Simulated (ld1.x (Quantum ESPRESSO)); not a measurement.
# A TM potential for germanium, from input to tests

Do these settings give a usable potential? It is generated, then checked for transferability, scattering, ghosts and hardness.

Method: ld1.x (Quantum ESPRESSO) 7.5, PBE, scalar-relativistic.

### Step 1. The atom and the settings

Typed settings, in words:

| Item | Value |
| --- | --- |
| element | germanium (Ge, Z = 32) |
| type | norm-conserving Troullier–Martins (Kleinman–Bylander form) |
| frozen core | [Ar] 3d10 |
| valence charge | 4 |
| reference configuration | 4s2 4p2 |
| partial waves | 4p (bound): rc 2.35 bohr; 4d channel at -0.2 Ry: rc 2.15 bohr; 4s (bound): rc 1.45 bohr |
| local potential | the s channel |
| core correction | a·sin(br)/r model core, default radius (core density twice the valence density) |

### Step 2. Generating the potential

Input file Ge.in:

```
 &input
   title='Ge', zed=32., rel=1, dft='PBE', iswitch=3,
   config='[Ar] 3d10 4s2 4p2 4d-2',
   nld=3, rlderiv=2.55, eminld=-3.0, emaxld=5.0, deld=0.02
 /
 &inputp
   pseudotype=2, tm=.true., lloc=0,
   nlcc=.true.,
   file_pseudopw='Ge.UPF', file_wfcaegen='ae.wfc', file_wfcncgen='nc.wfc', file_beta='beta', file_chi='chi'
 /
3
4P  2  1   2.00   0.00  2.35  2.35  0.0
4D  3  2  -2.00  -0.20  2.15  2.15  0.0
4S  1  0   2.00   0.00  1.45  1.45  0.0
 &test
   configts(1)='4s2 4p2'
 /
```

Command:

```
$ ld1.x < Ge.in > Ge.out
```

Output in Ge.out (without the banner and most projector matrices):

```text
     Program LD1 v.7.5
     --------------------------- All-electron run ----------------------------

     Ge
     scalar relativistic calculation

     atomic number is 32.00
     dft =PBE   lsd =0 sic =0 latt =0  beta=0.20 tr2=1.0E-14
     Exchange-correlation= PBE
                           (   1   4   3   4   0   0   0)
     mesh =1207 r(mesh) = 100.41023 a.u. xmin = -7.00 dx = 0.01250
     1 Ry =  13.60569312 eV, c = 137.03599908

     n l     nl                  e(Ry)          e(Ha)          e(eV)
     1 0     1S 1( 2.00)      -805.6314      -402.8157    -10961.1741
     2 0     2S 1( 2.00)      -100.8250       -50.4125     -1371.7939
     2 1     2P 1( 6.00)       -88.1036       -44.0518     -1198.7111
     3 0     3S 1( 2.00)       -12.3839        -6.1919      -168.4909
     3 1     3P 1( 6.00)        -8.4979        -4.2490      -115.6205
     3 2     3D 1(10.00)        -2.1543        -1.0772       -29.3109
     4 0     4S 1( 2.00)        -0.8622        -0.4311       -11.7311
     4 1     4P 1( 2.00)        -0.2863        -0.1431        -3.8953

     final scf error:  3.0E-15 reached in  36 iterations

     Etot =   -4197.669992 Ry,   -2098.834996 Ha,  -57112.209742 eV

     Ekin =    4273.695468 Ry,    2136.847734 Ha,   58146.589038 eV
     Encl =  -10116.689522 Ry,   -5058.344761 Ha, -137644.573051 eV
     Eh   =    1804.321722 Ry,     902.160861 Ha,   24549.047641 eV
     Exc  =    -158.997660 Ry,     -79.498830 Ha,   -2163.273369 eV

     normalization and overlap integrals

     s(1S/1S) =  1.000000  <r> =   0.0470  <r2> =    0.0030  r(max) =   0.0309
     s(2S/2S) =  1.000000  <r> =   0.2100  <r2> =    0.0520  r(max) =   0.1754
     s(2P/2P) =  1.000000  <r> =   0.1837  <r2> =    0.0414  r(max) =   0.1418
     s(3S/3S) =  1.000000  <r> =   0.6242  <r2> =    0.4495  r(max) =   0.5402
     s(3P/3P) =  1.000000  <r> =   0.6470  <r2> =    0.4929  r(max) =   0.5402
     s(3D/3D) =  1.000000  <r> =   0.7365  <r2> =    0.6969  r(max) =   0.5012
     s(4S/4S) =  1.000000  <r> =   2.1162  <r2> =    5.1841  r(max) =   1.7494
     s(4P/4P) =  1.000000  <r> =   2.8993  <r2> =   10.0650  r(max) =   2.2184

     ------------------------ End of All-electron run ------------------------

     --------------------- Generating NC pseudopotential ---------------------

      Generating local pot.: lloc=0, matching radius rcloc =   1.4500

      Computing core charge for nlcc:

       r > 1.38 : true rho core
       r < 1.38 : rho core = a sin(br)/r    a=   4.11  b=   1.94

      Integrated core pseudo-charge :   3.88

      Wfc   4P  rcut= 2.361  Using Troullier-Martins method

      Wfc   4D  rcut= 2.137  Using Troullier-Martins method

     ------------------- End of pseudopotential generation -------------------

     [... the all-electron block is printed once more ...]


     Computing logarithmic derivative in   2.56135
     Computing logarithmic derivative in   2.56135
     Computing the partial wave expansion
       no projector for channel:   0
     R is outside the sphere for l=    1 j= 0.00
     R is outside the sphere for l=    2 j= 0.00

     ---------------------- Testing the pseudopotential ----------------------

     Ge
     scalar relativistic calculation

     atomic number is 32.00   valence charge is  4.00
     dft =PBE   lsd =0 sic =0 latt =0  beta=0.20 tr2=1.0E-14
     mesh =1207 r(mesh) = 100.41023 xmin = -7.00 dx = 0.01250

     n l     nl             e AE (Ry)        e PS (Ry)    De AE-PS (Ry)
     1 0     4S   1( 2.00)       -0.86222       -0.86222        0.00000
     2 1     4P   1( 2.00)       -0.28630       -0.28630        0.00000

     eps = 9.5E-15  iter = 10

     Etot =   -4197.669992 Ry,   -2098.834996 Ha,  -57112.209742 eV
     Etotps =   -11.817239 Ry,      -5.908619 Ha,    -160.781722 eV

     Ekin =       2.561538 Ry,       1.280769 Ha,      34.851498 eV
     Encl =     -13.600703 Ry,      -6.800351 Ha,    -185.046985 eV
     Ehrt =       5.819322 Ry,       2.909661 Ha,      79.175915 eV
     Ecxc =      -6.608415 Ry,      -3.304207 Ha,     -89.912061 eV
     (Ecc =      -4.116581 Ry,      -2.058291 Ha,     -56.008943 eV)
     Epseu=       0.011018 Ry,       0.005509 Ha,       0.149911 eV

     ---------------------- End of pseudopotential test ----------------------
```

Wall time 1.1 s (1 thread of Neoverse-V2, shared host). (Generation and the later configuration tests together.)

All-electron and pseudo partial waves u(r) = r·R(r), from the program's wave files:

| r (bohr) | 4p AE | 4p PS | 4s AE | 4s PS |
| --- | --- | --- | --- | --- |
| 0.118 | 0.1462 | 0.0041 | 0.1953 | 0.0312 |
| 0.235 | -0.0187 | 0.0162 | 0.0411 | 0.0632 |
| 0.353 | -0.1930 | 0.0362 | -0.2525 | 0.0979 |
| 0.470 | -0.2468 | 0.0637 | -0.3472 | 0.1359 |
| 0.588 | -0.2043 | 0.0985 | -0.2676 | 0.1799 |
| 0.705 | -0.1109 | 0.1394 | -0.1016 | 0.2316 |
| 0.822 | 0.0012 | 0.1860 | 0.0879 | 0.2941 |
| 0.940 | 0.1148 | 0.2376 | 0.2678 | 0.3702 |
| 1.058 | 0.2197 | 0.2922 | 0.4208 | 0.4579 |
| 1.175 | 0.3110 | 0.3477 | 0.5411 | 0.5491 |
| 1.292 | 0.3885 | 0.4025 | 0.6310 | 0.6316 |
| 1.410 | 0.4530 | 0.4546 | 0.6941 | 0.6941 |
| 1.528 | 0.5049 | 0.5015 | 0.7336 | 0.7336 |
| 1.645 | 0.5451 | 0.5410 | 0.7536 | 0.7536 |
| 1.763 | 0.5756 | 0.5726 | 0.7581 | 0.7581 |
| 1.880 | 0.5970 | 0.5955 | 0.7502 | 0.7502 |
| 1.998 | 0.6110 | 0.6105 | 0.7327 | 0.7327 |
| 2.115 | 0.6183 | 0.6182 | 0.7083 | 0.7083 |
| 2.232 | 0.6200 | 0.6200 | 0.6788 | 0.6788 |
| 2.350 | 0.6171 | 0.6171 | 0.6454 | 0.6454 |
| 2.468 | 0.6103 | 0.6103 | 0.6099 | 0.6099 |
| 2.585 | 0.6003 | 0.6003 | 0.5736 | 0.5736 |
| 2.702 | 0.5878 | 0.5878 | 0.5370 | 0.5370 |
| 2.820 | 0.5731 | 0.5731 | 0.5004 | 0.5004 |
| 2.938 | 0.5569 | 0.5569 | 0.4648 | 0.4648 |
| 3.055 | 0.5396 | 0.5396 | 0.4306 | 0.4306 |

### Step 3. Configuration tests

Input file Ge.test.in:

```
 &input
   title='Ge', zed=32., rel=1, dft='PBE', iswitch=2,
   config='[Ar] 3d10 4s2 4p2 4d-2'
 /
 &test
   file_pseudo='Ge.UPF', nconf=8,
   configts(1)='4s2 4p2',
   configts(2)='4s2 4p1',
   configts(3)='4s2 4p0',
   configts(4)='4s1 4p0',
   configts(5)='4s2 4p2.3',
   configts(6)='4s1 4p3',
   configts(7)='4s1 4p2',
   configts(8)='4s0 4p4'
 /
```

Command:

```
$ ld1.x < Ge.test.in > Ge.test.out
```

Ge.test.out, the pseudopotential blocks:

```text
     ---------------------- Testing the pseudopotential ----------------------

     Ge
     scalar relativistic calculation

     atomic number is 32.00   valence charge is  4.00
     dft =PBE   lsd =0 sic =0 latt =0  beta=0.20 tr2=1.0E-14
     mesh =1207 r(mesh) = 100.41023 xmin = -7.00 dx = 0.01250

     n l     nl             e AE (Ry)        e PS (Ry)    De AE-PS (Ry)
     1 0     4S   1( 2.00)       -0.86222       -0.86222        0.00000
     2 1     4P   1( 2.00)       -0.28630       -0.28630        0.00000

     eps = 9.9E-15  iter =  9

     Etot =   -4197.669992 Ry,   -2098.834996 Ha,  -57112.209742 eV
     Etotps =   -11.817239 Ry,      -5.908619 Ha,    -160.781723 eV

     Ekin =       2.561538 Ry,       1.280769 Ha,      34.851497 eV
     Encl =     -13.600703 Ry,      -6.800351 Ha,    -185.046985 eV
     Ehrt =       5.819322 Ry,       2.909661 Ha,      79.175915 eV
     Ecxc =      -6.608415 Ry,      -3.304207 Ha,     -89.912061 eV
     (Ecc =      -4.116581 Ry,      -2.058291 Ha,     -56.008943 eV)
     Epseu=       0.011018 Ry,       0.005509 Ha,       0.149911 eV

     ---------------------- End of pseudopotential test ----------------------

     ---------------------- Testing the pseudopotential ----------------------

     Ge
     [...]
     n l     nl             e AE (Ry)        e PS (Ry)    De AE-PS (Ry)
     1 0     4S   1( 2.00)       -1.45956       -1.46144        0.00187
     2 1     4P   1( 1.00)       -0.82628       -0.82737        0.00108

     eps = 4.3E-16  iter =  9

     Etot =   -4197.122869 Ry,   -2098.561434 Ha,  -57104.765750 eV
     Etotps =   -11.269671 Ry,      -5.634835 Ha,    -153.331683 eV
     dEtot_ae =       0.547123 Ry
     dEtot_ps =       0.547568 Ry,   Delta E=      -0.000445 Ry

     [...]
     ---------------------- End of pseudopotential test ----------------------

     ---------------------- Testing the pseudopotential ----------------------

     Ge
     [...]
     n l     nl             e AE (Ry)        e PS (Ry)    De AE-PS (Ry)
     1 0     4S   1( 2.00)       -2.14976       -2.15758        0.00782  !
     2 1     4P   1( 0.00)       -1.45571       -1.46109        0.00538  !

     eps = 2.7E-15  iter =  9

     Etot =   -4195.988126 Ry,   -2097.994063 Ha,  -57089.326796 eV
     Etotps =   -10.131907 Ry,      -5.065953 Ha,    -137.851617 eV
     dEtot_ae =       1.681865 Ry
     dEtot_ps =       1.685332 Ry,   Delta E=      -0.003466 Ry

     [...]
     ---------------------- End of pseudopotential test ----------------------

     ---------------------- Testing the pseudopotential ----------------------

     Ge
     [...]
     n l     nl             e AE (Ry)        e PS (Ry)    De AE-PS (Ry)
     1 0     4S   1( 1.00)       -2.97339       -2.99783        0.02444  !
     2 1     4P   1( 0.00)       -2.20993       -2.22765        0.01772  !

     eps = 9.1E-15  iter =  5

     Etot =   -4193.431031 Ry,   -2096.715516 Ha,  -57054.535744 eV
     Etotps =    -7.559098 Ry,      -3.779549 Ha,    -102.846770 eV
     dEtot_ae =       4.238961 Ry
     dEtot_ps =       4.258141 Ry,   Delta E=      -0.019180 Ry

     [...]
     ---------------------- End of pseudopotential test ----------------------

     ---------------------- Testing the pseudopotential ----------------------

     Ge
     [...]
     n l     nl             e AE (Ry)        e PS (Ry)    De AE-PS (Ry)
     1 0     4S   1( 2.00)       -0.70960       -0.70948       -0.00011
     2 1     4P   1( 2.30)       -0.14906       -0.14903       -0.00003

     eps = 5.1E-15  iter =  9

     Etot =   -4197.734933 Ry,   -2098.867466 Ha,  -57113.093307 eV
     Etotps =   -11.882177 Ry,      -5.941089 Ha,    -161.665258 eV
     dEtot_ae =      -0.064941 Ry
     dEtot_ps =      -0.064939 Ry,   Delta E=      -0.000002 Ry

     [...]
     ---------------------- End of pseudopotential test ----------------------

     ---------------------- Testing the pseudopotential ----------------------

     Ge
     [...]
     n l     nl             e AE (Ry)        e PS (Ry)    De AE-PS (Ry)
     1 0     4S   1( 1.00)       -0.93246       -0.93432        0.00186
     2 1     4P   1( 3.00)       -0.33685       -0.33729        0.00044

     eps = 4.4E-15  iter =  7

     Etot =   -4197.084042 Ry,   -2098.542021 Ha,  -57104.237489 eV
     Etotps =   -11.230538 Ry,      -5.615269 Ha,    -152.799258 eV
     dEtot_ae =       0.585950 Ry
     dEtot_ps =       0.586700 Ry,   Delta E=      -0.000751 Ry

     [...]
     ---------------------- End of pseudopotential test ----------------------

     ---------------------- Testing the pseudopotential ----------------------

     Ge
     [...]
     n l     nl             e AE (Ry)        e PS (Ry)    De AE-PS (Ry)
     1 0     4S   1( 1.00)       -1.53157       -1.53626        0.00468
     2 1     4P   1( 2.00)       -0.88375       -0.88610        0.00235

     eps = 1.2E-15  iter =  7

     Etot =   -4196.482228 Ry,   -2098.241114 Ha,  -57096.049396 eV
     Etotps =   -10.627437 Ry,      -5.313718 Ha,    -144.593645 eV
     dEtot_ae =       1.187763 Ry
     dEtot_ps =       1.189802 Ry,   Delta E=      -0.002038 Ry

     [...]
     ---------------------- End of pseudopotential test ----------------------

     ---------------------- Testing the pseudopotential ----------------------

     Ge
     [...]
     n l     nl             e AE (Ry)        e PS (Ry)    De AE-PS (Ry)
     1 0     4S   1( 0.00)       -0.99555       -0.99953        0.00398
     2 1     4P   1( 4.00)       -0.38263       -0.38365        0.00102

     eps = 2.4E-16  iter =  8

     Etot =   -4196.479660 Ry,   -2098.239830 Ha,  -57096.014458 eV
     Etotps =   -10.623937 Ry,      -5.311969 Ha,    -144.546027 eV
     dEtot_ae =       1.190331 Ry
     dEtot_ps =       1.193302 Ry,   Delta E=      -0.002970 Ry

     [...]
     ---------------------- End of pseudopotential test ----------------------
```

Excitation and ionisation energies from 4s2 4p2, with the error of the potential.

| valence configuration | charge | ΔE all-electron (eV) | error AE − PS (meV) |
| --- | --- | --- | --- |
| 4s2 4p1 | +1 | 7.444 | -6.1 |
| 4s2 4p0 | +2 | 22.883 | -47 |
| 4s1 4p0 | +3 | 57.674 | -261 |
| 4s2 4p2.3 | -0.3 | -0.884 | 0.0 |
| 4s1 4p3 | 0 | 7.972 | -10 |
| 4s1 4p2 | +1 | 16.160 | -28 |
| 4s0 4p4 | 0 | 16.195 | -40 |

### Step 4. Logarithmic derivatives

Taken from the files of the generation run. The phase is arctan(r·u′/u) with u = r·R, unwrapped, with energies in Ry. A pole is an energy at which the radial function vanishes at the test radius. The pseudo phase is shifted by a multiple of π to meet the all-electron one at the reference energy. Levels narrower than the energy grid can be missing from the poles. The last column is the largest difference on the grid between −1 and +1 Ry.

| channel | radius (bohr) | reference (Ry) | poles AE | poles PS | window around the reference with phases within 0.05 rad (Ry) | largest difference near zero (rad) |
| --- | --- | --- | --- | --- | --- | --- |
| s | 2.56 | -0.86 | 0.13 | 0.12 | below 2.2 | 0.005 |
| p | 2.56 | -0.29 | 1.28 | 1.28 | below 3.8 | 0.000 |
| d | 2.56 | -0.20 | -2.13, 3.32 | 3.11 | -2.0 to 0.7 | 0.071 |

Phases (rad) along the scan:

| E (Ry) | d AE | d PS | p AE | p PS |
| --- | --- | --- | --- | --- |
| -3.00 | 1.344 | -1.785 | 1.312 | 1.312 |
| -2.52 | 1.311 | -1.802 | 1.279 | 1.279 |
| -2.04 | -1.754 | -1.823 | 1.230 | 1.230 |
| -1.56 | -1.840 | -1.852 | 1.147 | 1.147 |
| -1.08 | -1.887 | -1.892 | 0.974 | 0.974 |
| -0.60 | -1.952 | -1.954 | 0.457 | 0.456 |
| -0.12 | -2.060 | -2.061 | -0.765 | -0.765 |
| 0.36 | -2.283 | -2.291 | -1.300 | -1.300 |
| 0.84 | -2.873 | -2.943 | -1.482 | -1.482 |
| 1.32 | -3.869 | -3.975 | -1.578 | -1.577 |
| 1.80 | -4.345 | -4.405 | -1.645 | -1.644 |
| 2.28 | -4.535 | -4.575 | -1.705 | -1.702 |
| 2.76 | -4.636 | -4.666 | -1.771 | -1.765 |
| 3.24 | -4.703 | -4.727 | -1.860 | -1.846 |
| 3.72 | -4.756 | -4.775 | -2.012 | -1.975 |
| 4.20 | -4.806 | -4.818 | -2.362 | -2.236 |
| 4.68 | -4.860 | -4.862 | -3.279 | -2.898 |

### Step 5. Cutoff and ghost test in a Bessel basis

This step uses the generator's waves and projectors in a separate script. Basis: spherical Bessel functions vanishing at 20 bohr, q² up to the cutoff; potential fixed at the reference.

All-electron valence levels (Ry): 4p -0.2863, 4s -0.8622. The lowest levels of each channel (Ry) by cutoff; the last column sums, over occupied levels, occupation times the distance from the level at 400 Ry. A positive value at high cutoff is not a bound level.

| cutoff (Ry) | p #1 | d #1 | s #1 | f #1 | Σ f·Δε (mRy) |
| --- | --- | --- | --- | --- | --- |
| 8 | -0.2803 | 0.0529 | -0.8162 | 0.1080 | 104.0 |
| 12 | -0.2843 | 0.0527 | -0.8469 | 0.1080 | 34.6 |
| 21 | -0.2862 | -3.6051 | -0.8512 | 0.1080 | 22.1 |
| 30 | -0.2863 | -10.8043 | -0.8568 | 0.1080 | 10.9 |
| 35 | -0.2863 | -12.6293 | -0.8597 | 0.1080 | 5.1 |
| 40 | -0.2863 | -13.1874 | -0.8609 | 0.1080 | 2.7 |
| 50 | -0.2863 | -13.2931 | -0.8611 | 0.1080 | 2.2 |
| 70 | -0.2863 | -13.2939 | -0.8618 | 0.1080 | 0.8 |
| 90 | -0.2863 | -13.2957 | -0.8621 | 0.1080 | 0.3 |
| 400 | -0.2863 | -13.3015 | -0.8622 | 0.1080 | 0.0 |

The sum stays within 10 mRy from 35 Ry and within 1 mRy from 70 Ry. The sum leaves out empty levels, which can need more. Ghost test: ghost state, bound below the all-electron valence or empty levels of the same l: d at -181.0 eV.

### Step 6. Summary of results

| quantity | value |
| --- | --- |
| cutoffs for 10 and 1 mRy, occupied levels | 35 Ry and 70 Ry |
| bound ghosts | d at -180.98 eV |
| largest test error (AE − PS) | -261 meV, for 4s1 4p0 |
| largest phase difference near zero energy, channels read | 0.071 rad |

**Reading.** It has a bound ghost (d), a state that the atom doesn't have, and that rules the file out. The worst unpolarised test, 4s1 4p0, is off by 261 meV on 57.7 eV; by total energies transferability rates as poor. That test lies far up in energy; among those under 40 eV, nearer to bonding, the largest error is 47 meV. By its cutoff, 35 Ry for the looser tolerance, it is soft on the atom at that tolerance. The slowest occupied level is 4s: taken alone it needs 60 Ry to come within 1 mRy, against 15 Ry for 4p. Of the channels read, d scatters worst near zero energy, by up to 0.07 rad. All of this concerns the isolated atom, not yet a solid.
